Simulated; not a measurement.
# WF2: magnetic order and moments

Aim, for WF2: find which magnetic order is lowest.

Computed with an electronic-structure code (DFT PBE, scalar-relativistic, plane waves, PAW, unless a step's input says otherwise).

4 further runs of the same task are left out: 4 that didn't finish.

### Step 1. The starting structure

Symmetry: P4_2/mnm, No. 136, tetragonal system. Conventional cell: a = 5.879 Å, b = 5.879 Å, c = 2.477 Å, α = 90.00°, β = 90.00°, γ = 90.00°. Around W (site symmetry mmm) lie 2 F at 2.05 Å. F (site symmetry m2m) has 1 W at 2.05 Å as nearest neighbours.

As a file:

```
W F
1.0
     5.87852    0.00000    0.00000
     0.00000    5.87852    0.00000
     0.00000    0.00000    2.47696
W F
2 4
Direct
  0.00000 0.00000 0.00000
  0.50000 0.50000 0.50000
  0.24635 0.24635 0.00000
  0.75365 0.75365 0.00000
  0.74635 0.25365 0.50000
  0.25365 0.74635 0.50000
```

This cell was relaxed beforehand with the same method: volume 14.27 Å³/atom, gap on the mesh none (metal).

This is a hypothetical structure, made by putting the elements on a prototype's sites.

### Step 2. Relaxing from the start: no spin polarisation

input.yaml

```yaml
crystal:
  lattice:
    - [5.878524182, 0.0, 0.0]
    - [0.0, 5.878524182, 0.0]
    - [0.0, 0.0, 2.4769626352]
  atoms:
    - { symbol: W, position: [0.0, 0.0, 0.0] }
    - { symbol: W, position: [0.5, 0.5, 0.5] }
    - { symbol: F, position: [0.2463486684, 0.2463486684, 0.0] }
    - { symbol: F, position: [0.7536513316, 0.7536513316, 0.0] }
    - { symbol: F, position: [0.7463486684, 0.2536513316, 0.5] }
    - { symbol: F, position: [0.2536513316, 0.7463486684, 0.5] }
basis:
  ecutwfc: 420
kpoints:
  mp_grid: { grid: [6, 6, 14] }
hamiltonian:
  xc: pbe
scf:
  occupations: { method: gaussian, width: 0.1 }
  lower_state_search: "off"
output:
  forces: true
  stress: true
  eigenvalues: true
  write_density: true
  write_potential: true
  elf: true
  volumetric_format: npy
relax:
  adjacent_minimum: "off"
  f_tol: 0.01
  max_steps: 60
  cell: { stress_tol: 0.05 }
```

Launch:

```
$ dft run input.yaml --threads 1 --pin off --max-ram 2560MiB --backend cpu --events-out ev --progress --plain --runs-dir out
```

Standard output, shortened:

```text
Warning: RAYON_NUM_THREADS=1 ignored (pool sized by the plan → 1); use --threads N
[...]
Pseudopotentials: kind: paw
Pseudopotential: W, paw, valence charge 14, recommended cutoff 420 eV (normal), W.paw
Pseudopotential: F, paw, valence charge 7, recommended cutoff 420 eV (normal), F.paw
Functional definition: PBE
[...]
Crystal: 6 atoms, lattice volume = 85.597 Å³
Basis set: ecut = 420 eV, 1677 PW (Γ), exchange–correlation on 80×80×36 points (8 copies of the dense FFT grid, shifted against one another)
Bands: 34, of which v1, the nominal top of the filled ones, is band 28 counted from 1 (27 counted from 0)
Symmetry: 16 space group operations
Space group: P42/mnm (ITA 136), of the structure as read, at distance tolerance 4.4e-5 Å
[...]
  P = ⅓ Tr σ = 0.0032 GPa (0.032 kbar)
--- Band table (eV; the first three rows and the last of 80) ---
[...]
--- Relaxed structure (1 steps of the walk, 1 accepted, 1 SCFs on fresh bases) ---
  F+E_penalty+E_count = -23997.31687073 eV   max|allowed force component| = 1.587e-4 eV/Å   (the final SCF, on the basis selected at the relaxed cell)
  cell:  # Å, volume = 85.5965 Å³
    - [5.878524182, 0.0, 0.0]
    - [0.0, 5.878524182, 0.0]
    - [0.0, 0.0, 2.4769626352]
  atoms:
    - { symbol: W, position: [0.0, 0.0, 0.0] }
    - { symbol: W, position: [0.5000000000000001, 0.5000000000000001, 0.5] }
    - { symbol: F, position: [0.24634866840000003, 0.24634866840000003, 0.0] }
    - { symbol: F, position: [0.7536513316000001, 0.7536513316000001, 0.0] }
    - { symbol: F, position: [0.7463486684, 0.2536513316, 0.5] }
    - { symbol: F, position: [0.2536513316, 0.7463486684, 0.5] }
```

It took 60 s on 1 thread of Intel Xeon at 2.50GHz (Skylake/Cascade Lake), shared host; peak memory 0.49 GiB.

Relaxation path:

| step | energy from step 1 (eV/cell) | largest force component (eV/Å) | pressure (GPa) | volume (Å³) |
| --- | --- | --- | --- | --- |
| 1 | 0.0000 | 0.0002 | 0.00 | 85.60 |
| 2 | 0.0000 | 0.0002 | 0.00 | 85.60 |

Step 1 is the start. Step 2 repeats the geometry before it on a plane-wave basis chosen anew for that cell, so its energy need not be comparable with the rows above.

|  | before | after | change |
| --- | --- | --- | --- |
| a (Å) | 5.879 | 5.879 | 0.0 % |
| b (Å) | 5.879 | 5.879 | 0.0 % |
| c (Å) | 2.477 | 2.477 | 0.0 % |
| volume (Å³/atom) | 14.27 | 14.27 | 0.0 % |
| shortest distance (Å) | 2.048 | 2.048 | 0.0 % |
| space group (0.01 Å) | P4_2/mnm | P4_2/mnm | same |

Forces and stress were held to the start's 16 operations: a distortion of lower symmetry was not tested.

Density in a lattice plane of the grid's cell (edges 5.88 and 5.88 Å, at 0.000 of the third edge), which holds W and F.

Ten even steps from '0' (0.01 e/Å³) to '9' (12.66 e/Å³):
```
333100000000000000000123
321000000000000000000012
100000000000000001210000
000000000000000015752000
000000000000000027973000
000000000000000014641000
000000000000000001110000
000000000000000000000000
000000000000000000000000
000000000000000000000000
000000000000000000000000
000000000000000000000000
000001110000000000000000
000014641000000000000000
000037972000000000000000
000025751000000000000000
100001210000000000000000
321000000000000000000012
332100000000000000000133
233100000000000000000133
```
Columns run along the first of these edges and rows up along the second, over one cell in 24 and 20 even steps from the bottom left corner. Atoms in the plane (fractional): W at (0.00, 0.00), F at (0.25, 0.25), F at (0.75, 0.75).

ELF in the same plane.

Ten even steps from ' ' (0.00) to '@' (0.82):
```
==**%%**::..                  ..::::::..::++##**
@@%%**::                    ..==**##**++....++%%
**==::                      --##@@@@@@@@##--::==
....                      ..==%%@@@@%%%%@@##--..
..                    ......--%%@@%%**##@@%%++..
                    ..::::..::**@@@@%%@@@@%%++..
                  ..--====--::::**%%@@@@@@##==..
                ::--==++++==--::..--++**++==..  
              ::==++++========--::..........    
            ..::==++====--====++==::..          
      ..........::--========++++==::            
    ..==++**++--..::--==++++==--::              
  ..==##@@@@@@%%**::::--====--..                
  ..++%%@@@@%%@@@@**::..::::..                  
....++%%@@##**%%@@%%--......                    
....--##@@%%%%@@@@%%==..                      ..
**==::--##@@@@@@@@##--                      ::==
@@%%++....++**##**==..                    ::**%%
==**##++::..::::::..                  ..::**%%**
  ::%%%%==....                      ....==%%%%::
```
Columns run along the first of these edges and rows up along the second, over one cell in 24 and 20 even steps from the bottom left corner. Atoms in the plane (fractional): W at (0.00, 0.00), F at (0.25, 0.25), F at (0.75, 0.75).

Both are smooth fields of the valence electrons: close to the nuclei they are not physical.

Outside the cores ELF peaks at 0.83 beside F, off the lines to its neighbours, 0.6 Å from F; 0.82 in the shell around F, 0.6 Å from F.

This run gives -3999.5509 eV/atom at zero smearing, volume 14.27 Å³/atom and no gap on the mesh.

(Part 1 of 3 ends here.)
